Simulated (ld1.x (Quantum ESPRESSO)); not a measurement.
**Samarium: generating and testing a PAW potential**

Task: generate the file, and judge it by its errors in other configurations, its logarithmic derivatives, its ghosts and its cutoff.

Method: ld1.x (Quantum ESPRESSO) 7.5, PBE, scalar-relativistic.

**1. Settings**

The settings as typed:

| Item | Value |
| --- | --- |
| element | samarium (Sm, Z = 62) |
| type | PAW |
| frozen core | [Kr] 4d10 |
| valence charge | 16 |
| reference configuration | 4f6 5s2 5p6 5d0 6s0 6p0 (charge +2) |
| partial waves | 5s (bound): rcut 1.80, rcutus 2.35 bohr; 6s (bound, empty): rcut 1.80, rcutus 2.35 bohr; 5p (bound): rcut 2.20, rcutus 2.50 bohr; 6p (bound, empty): rcut 2.20, rcutus 2.50 bohr; 5d (bound, empty): rcut 2.30, rcutus 2.60 bohr; 5d channel at -0.5 Ry: rcut 2.30, rcutus 2.60 bohr; 4f (bound): rcut 0.95, rcutus 1.05 bohr; 4f channel at 4.15 Ry: rcut 0.95, rcutus 1.05 bohr |
| local potential | all-electron potential smoothed inside 1.00 bohr (lloc = -2) |
| core correction | Bessel-smoothed model core inside 0.60 bohr |
| augmentation charge | BESSEL, radius 0.75 bohr |

The nodes and maxima of the atom's own shells, from an earlier all-electron run, set the scale for the radii.

All-electron outer shells of the reference configuration (PBE, scalar-relativistic, ld1.x):

```json
{"shell": "4p", "level (eV)": "-260.69", "outermost node (bohr)": "0.30", "outermost maximum (bohr)": "0.56"}
{"shell": "4d", "level (eV)": "-142.03", "outermost node (bohr)": "0.28", "outermost maximum (bohr)": "0.59"}
{"shell": "5s", "level (eV)": "-56.65", "outermost node (bohr)": "0.69", "outermost maximum (bohr)": "1.27"}
{"shell": "5p", "level (eV)": "-36.53", "outermost node (bohr)": "0.74", "outermost maximum (bohr)": "1.43"}
{"shell": "4f", "level (eV)": "-15.71", "outermost node (bohr)": "–", "outermost maximum (bohr)": "0.61"}
{"shell": "6s", "level (eV)": "-13.78", "outermost node (bohr)": "1.68", "outermost maximum (bohr)": "3.23"}
{"shell": "5d", "level (eV)": "-13.62", "outermost node (bohr)": "0.83", "outermost maximum (bohr)": "2.03"}
{"shell": "6p", "level (eV)": "-9.81", "outermost node (bohr)": "1.98", "outermost maximum (bohr)": "3.90"}
```

**2. Generating the potential**

Sm.in

```
 &input
   title='Sm', zed=62., rel=1, dft='PBE', iswitch=3,
   config='[Xe] 4f6 5d0 6s0 6p0',
   nld=4, rlderiv=2.85, eminld=-6.0, emaxld=5.0, deld=0.02
 /
 &inputp
   pseudotype=3, lpaw=.true., tm=.true., lloc=-2, rcloc=1.00,
   nlcc=.true., new_core_ps=.true., rcore=0.60,
   which_augfun='BESSEL', rmatch_augfun=0.75,
   file_pseudopw='Sm.UPF', file_wfcaegen='ae.wfc', file_wfcncgen='nc.wfc', file_beta='beta', file_chi='chi', file_wfcusgen='us.wfc'
 /
8
5S  1  0   2.00   0.00  1.80  2.35  0.0
6S  2  0   0.00   0.00  1.80  2.35  0.0
5P  2  1   6.00   0.00  2.20  2.50  0.0
6P  3  1   0.00   0.00  2.20  2.50  0.0
5D  3  2   0.00   0.00  2.30  2.60  0.0
5D  3  2   0.00  -0.50  2.30  2.60  0.0
4F  4  3   6.00   0.00  0.95  1.05  0.0
4F  4  3   0.00   4.15  0.95  1.05  0.0
 &test
   configts(1)='4f6 5s2 5p6 5d0 6s0 6p0'
 /
```

Started as:

```console
ld1.x < Sm.in > Sm.out
```

Output in Sm.out (without the banner and most projector matrices):

```text
     Program LD1 v.7.5
     --------------------------- All-electron run ----------------------------

     Sm
     scalar relativistic calculation

     atomic number is 62.00
     dft =PBE   lsd =0 sic =0 latt =0  beta=0.20 tr2=1.0E-14
     Exchange-correlation= PBE
                           (   1   4   3   4   0   0   0)
     mesh =1259 r(mesh) =  99.27220 a.u. xmin = -7.00 dx = 0.01250
     1 Ry =  13.60569312 eV, c = 137.03599908

     n l     nl                  e(Ry)          e(Ha)          e(eV)
     1 0     1S 1( 2.00)     -3431.9157     -1715.9578    -46693.5916
     2 0     2S 1( 2.00)      -561.6199      -280.8100     -7641.2280
     2 1     2P 1( 6.00)      -501.0593      -250.5296     -6817.2589
     3 0     3S 1( 2.00)      -123.8033       -61.9016     -1684.4291
     3 1     3P 1( 6.00)      -104.8746       -52.4373     -1426.8914
     4 0     4S 1( 2.00)       -25.3783       -12.6891      -345.2889
     4 1     4P 1( 6.00)       -19.1600        -9.5800      -260.6850
     3 2     3D 1(10.00)       -79.2629       -39.6314     -1078.4264
     5 0     5S 1( 2.00)        -4.1634        -2.0817       -56.6455
     5 1     5P 1( 6.00)        -2.6850        -1.3425       -36.5317
     4 2     4D 1(10.00)       -10.4393        -5.2196      -142.0332
     4 3     4F 1( 6.00)        -1.1547        -0.5773       -15.7104
     5 2     5D 1( 0.00)        -1.0011        -0.5006       -13.6208
     6 0     6S 1( 0.00)        -1.0128        -0.5064       -13.7796
     6 1     6P 1( 0.00)        -0.7209        -0.3604        -9.8079

     final scf error:  5.8E-15 reached in  33 iterations

     Etot =  -20853.180749 Ry,  -10426.590375 Ha, -283721.977913 eV

     Ekin =   22292.504341 Ry,   11146.252170 Ha,  303304.973003 eV
     Encl =  -50708.703228 Ry,  -25354.351614 Ha, -689927.054780 eV
     Eh   =    8032.966799 Ry,    4016.483400 Ha,  109294.081136 eV
     Exc  =    -469.948662 Ry,    -234.974331 Ha,   -6393.977273 eV

     normalization and overlap integrals

     s(1S/1S) =  1.000000  <r> =   0.0227  <r2> =    0.0007  r(max) =   0.0144
     s(2S/2S) =  1.000000  <r> =   0.0970  <r2> =    0.0111  r(max) =   0.0819
     s(2P/2P) =  1.000000  <r> =   0.0855  <r2> =    0.0089  r(max) =   0.0662
     s(3S/3S) =  1.000000  <r> =   0.2549  <r2> =    0.0742  r(max) =   0.2341
     s(3P/3P) =  1.000000  <r> =   0.2533  <r2> =    0.0743  r(max) =   0.2283
     s(4S/4S) =  1.000000  <r> =   0.5792  <r2> =    0.3785  r(max) =   0.5408
     s(4P/4P) =  1.000000  <r> =   0.6133  <r2> =    0.4278  r(max) =   0.5615
     s(3D/3D) =  1.000000  <r> =   0.2310  <r2> =    0.0627  r(max) =   0.1869
     s(5S/5S) =  1.000000  <r> =   1.4079  <r2> =    2.2291  r(max) =   1.2654
     s(5P/5P) =  1.000000  <r> =   1.6470  <r2> =    3.0760  r(max) =   1.4339
     s(4D/4D) =  1.000000  <r> =   0.6709  <r2> =    0.5224  r(max) =   0.5903
     s(4F/4F) =  1.000000  <r> =   0.9929  <r2> =    1.3363  r(max) =   0.6129
     s(5D/5D) =  1.000000  <r> =   2.5461  <r2> =    7.5554  r(max) =   2.0347
     s(6S/6S) =  1.000000  <r> =   3.5596  <r2> =   14.1340  r(max) =   3.2312
     s(6P/6P) =  1.000000  <r> =   4.3264  <r2> =   20.9343  r(max) =   3.8976

     ------------------------ End of All-electron run ------------------------

     --------------------- Generating PAW atomic setup --------------------

      Generating local potential from pseudized AE potential:
      Matching radius rcloc =   1.0000
      Enforcing V''(0)=0 (lloc=-2)

      Local pseudo, rcloc= 0.998 Estimated cut-off energy=    31.94 Ry

      Computing core charge for nlcc:

       r > 0.61 : true rho core
      Core charge pseudized with two Bessel functions
      Integrated core pseudo-charge :  22.53
      Wfc-us  5S rcutus= 2.335  Estimated cut-off energy=    10.22 Ry
      Wfc-us  6S rcutus= 2.335  Estimated cut-off energy=    20.81 Ry
      Wfc-us  5P rcutus= 2.516  Estimated cut-off energy=    13.43 Ry
      Wfc-us  6P rcutus= 2.516  Estimated cut-off energy=    24.89 Ry
      Wfc-us  5D rcutus= 2.580  Estimated cut-off energy=    17.11 Ry
      Wfc-us  5D rcutus= 2.580  Estimated cut-off energy=    18.84 Ry
      Wfc-us  4F rcutus= 1.049  Estimated cut-off energy=   141.98 Ry
      Wfc-us  4F rcutus= 1.049  Estimated cut-off energy=   225.24 Ry

     Required augmentation: BESSEL   radius:    0.750000
     Suggested rho cutoff for augmentation: 269.11 Ry

     Estimated PAW energy = -602.594366 Ryd

     The PAW screened D coefficients
    13.90072     9.65520     0.00000     0.00000     0.00000     0.00000
     0.00000     0.00000
     9.65520     6.40665     0.00000     0.00000     0.00000     0.00000
     0.00000     0.00000
     0.00000     0.00000     2.12875     2.53940     0.00000     0.00000
     0.00000     0.00000
     0.00000     0.00000     2.53940     2.05776     0.00000     0.00000
     0.00000     0.00000
     0.00000     0.00000     0.00000     0.00000     0.37241     0.28155
     0.00000     0.00000
     0.00000     0.00000     0.00000     0.00000     0.28155     0.21623
     0.00000     0.00000
     0.00000     0.00000     0.00000     0.00000     0.00000     0.00000
    -3.86369    -2.97858
     0.00000     0.00000     0.00000     0.00000     0.00000     0.00000
    -2.97858    -3.63786

     The PAW descreened D coefficients (US)
    -3.40085    -4.52916     0.00000     0.00000     0.00000     0.00000
     0.00000     0.00000
    -4.52916    -3.67202     0.00000     0.00000     0.00000     0.00000
     0.00000     0.00000
     0.00000     0.00000     2.91918    -3.80665     0.00000     0.00000
     0.00000     0.00000
     0.00000     0.00000    -3.80665    -4.55994     0.00000     0.00000
     0.00000     0.00000
     0.00000     0.00000     0.00000     0.00000     0.54238     0.56008
     0.00000     0.00000
     0.00000     0.00000     0.00000     0.00000     0.56008     0.52870
     0.00000     0.00000
     0.00000     0.00000     0.00000     0.00000     0.00000     0.00000
     4.14564     1.85080
     0.00000     0.00000     0.00000     0.00000     0.00000     0.00000
     1.85080    -0.93099

     ------------------- End of pseudopotential generation -------------------

     [... the all-electron block is printed once more ...]


     Computing logarithmic derivative in   2.83385
     Computing logarithmic derivative in   2.83385
     Computing the partial wave expansion
     R is outside the sphere for l=    0 j= 0.00
     R is outside the sphere for l=    0 j= 0.00
     R is outside the sphere for l=    1 j= 0.00
     R is outside the sphere for l=    1 j= 0.00
     R is outside the sphere for l=    2 j= 0.00
     R is outside the sphere for l=    2 j= 0.00
     R is outside the sphere for l=    3 j= 0.00
     R is outside the sphere for l=    3 j= 0.00

     ---------------------- Testing the pseudopotential ----------------------

     Sm
     scalar relativistic calculation

     atomic number is 62.00   valence charge is 16.00
     dft = SLA  PW   PBX  PBC   lsd =0 sic =0 latt =0  beta=0.20 tr2=1.0E-14
     mesh =1259 r(mesh) =  99.27220 xmin = -7.00 dx = 0.01250

     n l     nl             e AE (Ry)        e PS (Ry)    De AE-PS (Ry)
     4 3     4F   1( 6.00)       -1.15469       -1.15465       -0.00004
     1 0     5S   1( 2.00)       -4.16337       -4.16337        0.00000
     2 1     5P   1( 6.00)       -2.68503       -2.68504        0.00000
     3 2     5D   1( 0.00)       -1.00111       -1.00112        0.00000
     2 0     6S   1( 0.00)       -1.01278       -1.01278        0.00000
     3 1     6P   1( 0.00)       -0.72086       -0.72087        0.00000

     eps = 2.3E-15  iter = 11

     Etot =  -20853.180749 Ry,  -10426.590375 Ha, -283721.977913 eV
     Etotps =  -602.594155 Ry,    -301.297078 Ha,   -8198.711151 eV

     Ekin =     314.387185 Ry,     157.193592 Ha,    4277.455558 eV
     Encl =    -581.253999 Ry,    -290.626999 Ha,   -7908.363533 eV
     Ehrt =     134.221366 Ry,      67.110683 Ha,    1826.174719 eV
     Ecxc =    -469.948707 Ry,    -234.974354 Ha,   -6393.977896 eV
     (Ecc =     -71.783131 Ry,     -35.891565 Ha,    -976.659248 eV)

     ---------------------- End of pseudopotential test ----------------------
```

Wall time 1.7 s (1 thread of Neoverse-V2, shared host). This counts the later configuration tests of the new file too.

All-electron and pseudo partial waves u(r) = r·R(r), from the program's wave files:

| r (bohr) | 6s AE | 6s PS | 6p AE | 6p PS |
| --- | --- | --- | --- | --- |
| 0.130 | 0.0573 | 0.1888 | 0.0667 | 0.0211 |
| 0.260 | 0.0534 | 0.3622 | 0.0446 | 0.0811 |
| 0.390 | -0.1687 | 0.5066 | -0.1321 | 0.1707 |
| 0.520 | -0.1727 | 0.6116 | -0.1608 | 0.2762 |
| 0.650 | -0.0243 | 0.6710 | -0.0683 | 0.3817 |
| 0.780 | 0.1440 | 0.6832 | 0.0602 | 0.4718 |
| 0.910 | 0.2639 | 0.6512 | 0.1725 | 0.5342 |
| 1.040 | 0.3182 | 0.5817 | 0.2482 | 0.5608 |
| 1.170 | 0.3138 | 0.4837 | 0.2848 | 0.5494 |
| 1.300 | 0.2649 | 0.3673 | 0.2869 | 0.5028 |
| 1.430 | 0.1864 | 0.2424 | 0.2614 | 0.4283 |
| 1.560 | 0.0912 | 0.1174 | 0.2158 | 0.3354 |
| 1.690 | -0.0108 | -0.0018 | 0.1566 | 0.2341 |
| 1.820 | -0.1123 | -0.1114 | 0.0891 | 0.1330 |
| 1.950 | -0.2084 | -0.2098 | 0.0176 | 0.0383 |
| 2.080 | -0.2961 | -0.2971 | -0.0547 | -0.0474 |
| 2.210 | -0.3735 | -0.3737 | -0.1252 | -0.1237 |
| 2.340 | -0.4400 | -0.4400 | -0.1923 | -0.1923 |
| 2.470 | -0.4953 | -0.4953 | -0.2549 | -0.2549 |
| 2.600 | -0.5399 | -0.5399 | -0.3120 | -0.3120 |
| 2.730 | -0.5744 | -0.5744 | -0.3634 | -0.3634 |
| 2.860 | -0.5996 | -0.5996 | -0.4088 | -0.4088 |
| 2.990 | -0.6164 | -0.6164 | -0.4480 | -0.4480 |
| 3.120 | -0.6255 | -0.6255 | -0.4813 | -0.4813 |
| 3.250 | -0.6278 | -0.6278 | -0.5085 | -0.5085 |
| 3.380 | -0.6242 | -0.6242 | -0.5302 | -0.5302 |

**3. Testing the new file in other configurations**

Sm.test.in

```
 &input
   title='Sm', zed=62., rel=1, dft='PBE', iswitch=2,
   config='[Xe] 4f6 5d0 6s0 6p0'
 /
 &test
   file_pseudo='Sm.UPF', nconf=8,
   configts(1)='4f6 5s2 5p6 5d0 6s0 6p0',
   configts(2)='4f6 5s2 5p6 5d0 6s2 6p0',
   configts(3)='4f6 5s2 5p6 5d0 6s1 6p0',
   configts(4)='4f5 5s2 5p6 5d0 6s0 6p0',
   configts(5)='4f5 5s2 5p6 5d1 6s1 6p0',
   configts(6)='4f5 5s2 5p6 5d1 6s2 6p0',
   configts(7)='4f6 5s2 5p6 5d1 6s1 6p0',
   configts(8)='4f6 5s2 5p6 5d0.5 6s1.5 6p0'
 /
```

Started as:

```console
ld1.x < Sm.test.in > Sm.test.out
```

Sm.test.out, the pseudopotential blocks:

```text
     ---------------------- Testing the pseudopotential ----------------------

     Sm
     scalar relativistic calculation

     atomic number is 62.00   valence charge is 16.00
     dft =SLA  PW   PBX  PBC   lsd =0 sic =0 latt =0  beta=0.20 tr2=1.0E-14
     mesh =1259 r(mesh) =  99.27220 xmin = -7.00 dx = 0.01250

     n l     nl             e AE (Ry)        e PS (Ry)    De AE-PS (Ry)
     4 3     4F   1( 6.00)       -1.15469       -1.15465       -0.00004
     1 0     5S   1( 2.00)       -4.16337       -4.16337        0.00000
     2 1     5P   1( 6.00)       -2.68503       -2.68504        0.00000
     3 2     5D   1( 0.00)       -1.00111       -1.00112        0.00000
     2 0     6S   1( 0.00)       -1.01278       -1.01278        0.00000
     3 1     6P   1( 0.00)       -0.72086       -0.72087        0.00000

     eps = 2.3E-15  iter = 11

     Etot =  -20853.180749 Ry,  -10426.590375 Ha, -283721.977913 eV
     Etotps =  -602.594155 Ry,    -301.297078 Ha,   -8198.711151 eV

     Ekin =     314.387185 Ry,     157.193592 Ha,    4277.455558 eV
     Encl =    -581.253999 Ry,    -290.626999 Ha,   -7908.363533 eV
     Ehrt =     134.221366 Ry,      67.110683 Ha,    1826.174719 eV
     Ecxc =    -469.948707 Ry,    -234.974354 Ha,   -6393.977896 eV
     (Ecc =     -71.783131 Ry,     -35.891565 Ha,    -976.659248 eV)

     ---------------------- End of pseudopotential test ----------------------
```

7 tests gave no usable energy difference (4f6 5s2 5p6 5d0 6s2 6p0; 4f6 5s2 5p6 5d0 6s1 6p0; 4f5 5s2 5p6 5d0 6s0 6p0; 4f5 5s2 5p6 5d1 6s1 6p0; others); the test run stopped with "negative rho".

**4. Does it scatter like the atom?**

Taken from the files of the generation run. The phase is arctan(r·u′/u) with u = r·R, unwrapped, with energies in Ry. A pole is an energy at which the radial function vanishes at the test radius. The pseudo phase is shifted by a multiple of π to meet the all-electron one at the reference energy. Levels narrower than the energy grid can be missing from the poles. Left out: p, where the overlap operator is not positive , so their phases aren't trusted. The last column is the largest difference on the grid between −1 and +1 Ry.

| channel | radius (bohr) | reference (Ry) | poles AE | poles PS | window around the reference with phases within 0.05 rad (Ry) | largest difference near zero (rad) |
| --- | --- | --- | --- | --- | --- | --- |
| s | 2.83 | -1.01 | -4.07, 2.27 | -4.07, 2.37 | below 4.8 | 0.004 |
| d | 2.83 | -1.00 | -0.09 | -0.09, 4.21 | below 1.8 | 0.002 |
| f | 2.83 | -1.15 | -1.10, 2.83 | -1.10, 2.83 | the whole range | 0.001 |

Phases (rad) along the scan:

| E (Ry) | s AE | s PS | d AE | d PS |
| --- | --- | --- | --- | --- |
| -6.00 | 1.387 | 1.388 | 1.410 | 1.410 |
| -5.48 | 1.368 | 1.369 | 1.400 | 1.400 |
| -4.96 | 1.334 | 1.335 | 1.389 | 1.388 |
| -4.44 | 1.182 | 1.183 | 1.374 | 1.374 |
| -3.92 | -1.674 | -1.674 | 1.355 | 1.355 |
| -3.40 | -1.770 | -1.769 | 1.329 | 1.329 |
| -2.88 | -1.822 | -1.821 | 1.290 | 1.290 |
| -2.36 | -1.883 | -1.883 | 1.223 | 1.223 |
| -1.84 | -1.979 | -1.979 | 1.072 | 1.072 |
| -1.32 | -2.175 | -2.175 | 0.419 | 0.419 |
| -0.80 | -2.731 | -2.731 | -1.173 | -1.173 |
| -0.28 | -3.837 | -3.834 | -1.516 | -1.516 |
| 0.24 | -4.340 | -4.337 | -1.642 | -1.642 |
| 0.76 | -4.523 | -4.520 | -1.732 | -1.734 |
| 1.28 | -4.615 | -4.611 | -1.835 | -1.843 |
| 1.80 | -4.673 | -4.668 | -2.015 | -2.058 |
| 2.32 | -4.716 | -4.709 | -2.531 | -2.887 |
| 2.84 | -4.752 | -4.743 | -3.784 | -4.191 |
| 3.36 | -4.786 | -4.774 | -4.322 | -4.518 |
| 3.88 | -4.824 | -4.805 | -4.498 | -4.651 |
| 4.40 | -4.870 | -4.840 | -4.584 | -4.746 |
| 4.92 | -4.938 | -4.883 | -4.637 | -4.863 |

**5. Cutoff and ghost test in a Bessel basis**

A separate test, outside the generator: the pseudo-atom's Hamiltonian at the reference potential is diagonalised in spherical Bessel functions j_l(qr) that vanish at 20 bohr, with q² up to the cutoff.

No cutoffs are read. The overlap operator is not positive in p (lowest eigenvalue -0.258), so the test is not defined there. Ghost test: ghost state, bound below the all-electron valence or empty levels of the same l: s at -92.0 eV (p not tested).

**6. Summary of results**

```
                                                quantity                        value
                                                 cutoffs               not determined
                                            bound ghosts               s at -92.03 eV
                                     configuration tests  no usable energy difference
largest phase difference near zero energy, channels read                    0.004 rad
         lowest eigenvalue of the overlap (Bessel basis)                   -0.258 (p)
```

**Reading.** It has a bound ghost (s), a state that the atom doesn't have, and that rules the file out. The overlap operator is not positive definite in p, so a plane-wave run would break down once the basis is large enough. The test run broke off, so later configurations gave nothing; no test gave an energy difference. No cutoffs are read. Near zero energy the phases of the channels with partial waves that could be evaluated agree within 0.004 rad. All of this concerns the isolated atom, not yet a solid.
